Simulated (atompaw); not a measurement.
**Pseudopotential generation for Ca: PAW (atompaw), PBE**

Aim: build the potential from the settings below, then test how well it stands in for the atom: scattering, ghost states and the plane-wave cutoff that it needs.

The numbers are computed with atompaw 4.2.0.5 (PBE, scalar-relativistic, spin-unpolarised reference atom).

## (1) Settings

Typed settings, in words:

| Quantity | Value |
| --- | --- |
| element | calcium (Ca, Z = 20) |
| type | PAW |
| frozen core | [Ne] |
| valence charge | 10 |
| reference configuration | 3s2 3p6 3d0 4s1.5 4p0.5 |
| partial waves | 3s (bound): rc 2.00 bohr; 4s (bound): rc 2.00 bohr; 3p (bound): rc 2.20 bohr; 4p (bound): rc 2.15 bohr; 3d (bound, empty): rc 3.00 bohr; 3d channel at 0.1 Ry: rc 3.00 bohr |
| local potential | ultrasoft scheme with l = 3 at 0.5 Ry, radius 2.05 bohr |
| core correction | smooth core density matched at 2.10 bohr |
| augmentation charge | sinc compensation charge, radius 2.85 bohr; PAW radius 3.00 bohr; waves and projectors: custom rrkj vanderbiltortho |

An earlier all-electron run gives the scale for the radii.

All-electron outer shells of the reference configuration (PBE, scalar-relativistic, ld1.x):

```tsv
shell	level (eV)	outermost node (bohr)	outermost maximum (bohr)
2s	-415.08	0.10	0.30
2p	-335.45	–	0.25
3s	-47.79	0.45	0.99
3p	-28.70	0.42	1.04
4s	-4.11	1.43	3.38
3d	-2.50	–	1.27
4p	-1.69	1.62	4.34
```

## (2) Generating the potential

The input, Ca.input:

```
Ca 20
GGA-PBE scalarrelativistic loggrid 1500 logderivrange -6 5 276
4 4 3 0 0 0
4 0 1.5
4 1 0.5
3 2 0
0 0 0
c
c
v
v
c
v
v
v
2
3.00 2.85 2.05 2.10
n
n
y
0.1
n
custom rrkj vanderbiltortho sinc
3 0.5 ultrasoft
2.00
2.00
2.20
2.15
3.00
3.00
PWSCFOUT
UPFDX 0.0125d0 UPFXMIN -7.d0 UPFZMESH 20.d0
END
```

The run is started by

```bash
$ atompaw < Ca.input > Ca.log
```

What the program wrote to the file Ca (summary file):

```text
 Completed calculations for Ca (AE)

 Exchange-correlation type: GGA, Perdew-Burke-Ernzerhof

 Radial integration grid is logarithmic 
 r0 =   4.0659520E-04 h =   8.1319041E-03   n =      1500 rmax =   8.0000000E+01

 Scalar relativistic calculation

 AEatom converged in  32 iterations
   nz     =  20.00
   delta  =       4.222126310278E-17

 All Electron Orbital energies:         
  n  l      occupancy      energy
  1  0      2.0000000E+00 -2.9032870E+02
  2  0      2.0000000E+00 -3.0508044E+01
  3  0      2.0000000E+00 -3.5124103E+00
  4  0      1.5000000E+00 -3.0199025E-01
  2  1      6.0000000E+00 -2.4655120E+01
  3  1      6.0000000E+00 -2.1091143E+00
  4  1      5.0000000E-01 -1.2392871E-01
  3  2      0.0000000E+00 -1.8381034E-01

 Total energy
   Total                    :    -1360.56240642715807

 ---
 Completed calculations for Ca (SC)

 Exchange-correlation type: GGA, Perdew-Burke-Ernzerhof

 Radial integration grid is logarithmic 
 r0 =   4.0659520E-04 h =   8.1319041E-03   n =      1500 rmax =   8.0000000E+01

 Scalar relativistic calculation

 SCatom converged in   1 iterations
   nz     =  20.00
   delta  =       7.291900314330E-17

 Valence Electron Orbital energies:         
  n  l      occupancy      energy
   3  0      2.0000000E+00 -3.5124103E+00
   4  0      1.5000000E+00 -3.0199025E-01
   3  1      6.0000000E+00 -2.1091143E+00
   4  1      5.0000000E-01 -1.2392871E-01
   3  2      0.0000000E+00 -1.8381033E-01

 Total energy
   Total                    :    -1360.56240643056071
   Valence                  :     -133.29113075721435

 PAW parameters: 
       lmax =            2
         rc =    3.0184386358516115     
        irc =         1097
   rc_shape =    2.8513953503399514     
    rc_vloc =    2.0595293629248315     
    rc_core =    2.1104009691477348     
   Vloc: Non norm-conserving form with l= 3;e=   5.0000E-01
   Projector type: RRKJ pseudization + Vanderbilt ortho.
   Sinc^2 compensation charge shape zeroed at   2.8514E+00

 Number of basis functions     6
 No.   n  nodes  l      Energy         Cp coeff         Occ
  1    3    2    0   -0.3512410E+01 -0.2819542E+01  0.2000000E+01
  2    4    3    0   -0.3019903E+00 -0.3630653E+01  0.1500000E+01
  3    3    1    1   -0.2109114E+01 -0.1991424E+01  0.6000000E+01
  4    4    2    1   -0.1239287E+00 -0.6664251E+01  0.5000000E+00
  5    3    0    2   -0.1838103E+00 -0.2966420E+02  0.0000000E+00
  6  999    1    2    0.1000000E+00 -0.5885544E-02  0.0000000E+00

 Eigenvalues of overlap operator (in the basis of projectors):
    1        4.46370514E-03
    2        1.15475770E-02
    3        3.90919265E-01
    4        2.44514696E+01
    5        3.63729890E+01
    6        6.87428565E+01

 Orbital leakage outside PAW augmentation regions
   orb  is_core?  %out_of_sphere
   1 0    T           0.00
   2 0    T           0.00
   3 0    F           0.15
   4 0    F          73.20
   2 1    T           0.00
   3 1    F           0.69
   4 1    F          89.80
   3 2    F          23.39

 Summary of PAW energies
   Total valence energy     :   -133.29182816915630
   Smooth energy            :     -6.26708477816458
   One center               :   -127.02474339099172
   Smooth kinetic           :     16.97852337059960
   Vloc energy              :    -16.57778620527816
   Smooth exch-corr         :     -7.47627259887272
   One-center xc            :    -64.44413265657641
```

Run time: 8.9 s. Hardware: 1 thread, shared host.

Partial waves on a coarse radial grid (AE all-electron, PS pseudo):

```tsv
r (bohr)	4s AE	4s PS	4p AE	4p PS
0.115	0.0253	-0.1524	-0.0800	0.0160
0.231	0.1432	-0.2924	-0.0980	0.0618
0.346	0.0932	-0.4057	-0.0428	0.1286
0.462	-0.0245	-0.4854	0.0346	0.2061
0.577	-0.1348	-0.5253	0.1027	0.2799
0.692	-0.2094	-0.5260	0.1508	0.3389
0.808	-0.2429	-0.4906	0.1771	0.3740
0.923	-0.2393	-0.4266	0.1831	0.3799
1.038	-0.2077	-0.3425	0.1728	0.3572
1.154	-0.1564	-0.2467	0.1502	0.3097
1.269	-0.0938	-0.1490	0.1194	0.2456
1.385	-0.0249	-0.0542	0.0828	0.1726
1.500	0.0446	0.0318	0.0434	0.0999
1.615	0.1125	0.1085	0.0026	0.0330
1.731	0.1772	0.1767	-0.0386	-0.0256
1.846	0.2366	0.2367	-0.0787	-0.0748
1.962	0.2908	0.2909	-0.1177	-0.1171
2.077	0.3388	0.3388	-0.1546	-0.1545
2.192	0.3810	0.3810	-0.1893	-0.1893
2.308	0.4179	0.4179	-0.2222	-0.2222
2.423	0.4491	0.4491	-0.2526	-0.2526
2.538	0.4754	0.4754	-0.2806	-0.2806
2.654	0.4973	0.4973	-0.3068	-0.3068
2.769	0.5150	0.5150	-0.3307	-0.3307
2.885	0.5291	0.5291	-0.3527	-0.3527
3.000	0.5397	0.5397	-0.3726	-0.3726
```

## (3) Scattering by logarithmic derivatives

Taken from the files of the generation run. The phase is arctan(r·u′/u) with u = r·R, unwrapped, with energies in Ry. A pole is an energy at which the radial function vanishes at the test radius. The pseudo phase is shifted by a multiple of π to meet the all-electron one at the reference energy. Levels narrower than the energy grid can be missing from the poles. The last column is the largest difference on the grid between −1 and +1 Ry.

```tsv
channel	radius (bohr)	reference (Ry)	poles AE	poles PS	window around the reference with phases within 0.05 rad (Ry)	largest difference near zero (rad)
s	3.02	-0.30	-3.48, 1.67	-3.48, 1.69	below 3.8	0.001
p	3.02	-0.12	-2.06, 2.42	-2.06, 2.22	below 2.7	0.013
d	3.02	-0.18	0.10, 3.57	0.10, 3.95	below 1.4	0.005
```

Phases (rad) along the scan:

```tsv
E (Ry)	p AE	p PS	s AE	s PS
-6.00	1.429	1.429	1.425	1.425
-5.52	1.422	1.422	1.418	1.418
-5.04	1.414	1.414	1.409	1.409
-4.56	1.405	1.405	1.397	1.397
-4.08	1.393	1.393	1.380	1.381
-3.60	1.379	1.378	1.285	1.285
-3.12	1.357	1.357	-1.764	-1.764
-2.64	1.318	1.318	-1.797	-1.797
-2.16	0.231	0.230	-1.833	-1.833
-1.68	-1.790	-1.791	-1.885	-1.885
-1.20	-1.863	-1.863	-1.977	-1.976
-0.72	-1.956	-1.956	-2.184	-2.184
-0.24	-2.145	-2.145	-2.910	-2.910
0.24	-2.739	-2.741	-4.121	-4.121
0.72	-3.968	-3.981	-4.496	-4.495
1.20	-4.431	-4.444	-4.635	-4.634
1.68	-4.593	-4.610	-4.714	-4.711
2.16	-4.678	-4.703	-4.772	-4.768
2.64	-4.737	-4.781	-4.827	-4.821
3.12	-4.789	-4.880	-4.895	-4.881
3.60	-4.845	-5.127	-5.000	-4.968
4.08	-4.921	-6.829	-5.241	-5.135
4.56	-5.063	-7.600	-6.141	-5.624
```

## (4) Plane-wave convergence, by spherical Bessel functions

A separate test, outside the generator: the pseudo-atom's Hamiltonian at the reference potential is diagonalised in spherical Bessel functions j_l(qr) that vanish at 20 bohr, with q² up to the cutoff.

All-electron valence levels (Ry): 3s -3.5124, 4s -0.3020, 3p -2.1091, 4p -0.1239, 3d -0.1838. The lowest levels of each channel (Ry) by cutoff; the last column sums, over occupied levels, occupation times the distance from the level at 400 Ry. A positive value at high cutoff is not a bound level.

```tsv
cutoff (Ry)	s #1	s #2	p #1	p #2	d #1	f #1	Σ f·Δε (mRy)
8	-3.4888	-0.2777	-2.0486	-0.0988	-0.1792	0.0829	459.4
10	-3.5047	-0.2844	-2.0856	-0.1027	-0.1832	0.0829	193.2
12	-3.5104	-0.2896	-2.1012	-0.1057	-0.1837	0.0829	79.5
15	-3.5119	-0.2939	-2.1080	-0.1101	-0.1837	0.0829	26.3
18	-3.5122	-0.2990	-2.1088	-0.1138	-0.1838	0.0829	12.1
21	-3.5122	-0.3010	-2.1088	-0.1181	-0.1838	0.0829	6.7
25	-3.5123	-0.3017	-2.1090	-0.1228	-0.1838	0.0829	2.2
30	-3.5124	-0.3019	-2.1091	-0.1237	-0.1838	0.0829	0.6
35	-3.5124	-0.3019	-2.1091	-0.1237	-0.1838	0.0829	0.5
40	-3.5124	-0.3019	-2.1091	-0.1238	-0.1838	0.0829	0.3
400	-3.5124	-0.3020	-2.1091	-0.1239	-0.1838	0.0829	0.0
```

The sum stays within 10 mRy from 21 Ry and within 1 mRy from 30 Ry. The sum leaves out empty levels, which can need more. Ghost test: no level below the all-electron spectrum of its channel (s, p, d, f tested).

## (5) Results

| quantity | value |
| --- | --- |
| cutoffs for 10 and 1 mRy, occupied levels | 21 Ry and 30 Ry |
| bound ghosts | none found |
| largest phase difference near zero energy, channels read | 0.013 rad |
| lowest eigenvalue of the overlap (Bessel basis) | 0.008 (s) |
| share of valence orbitals outside the PAW sphere | 3s 0 %, 4s 73 %, 3p 1 %, 4p 90 %, 3d 23 % |
| UPF file | written |

In words: The overlap operator is nearly singular (0.008). The potential is soft on the atom at that tolerance: the looser tolerance needs 21 Ry. It is free of bound ghosts as far as tested. Near zero energy the phases of the channels with partial waves agree within 0.013 rad. These are tests on the free atom; a crystal test is still owed.
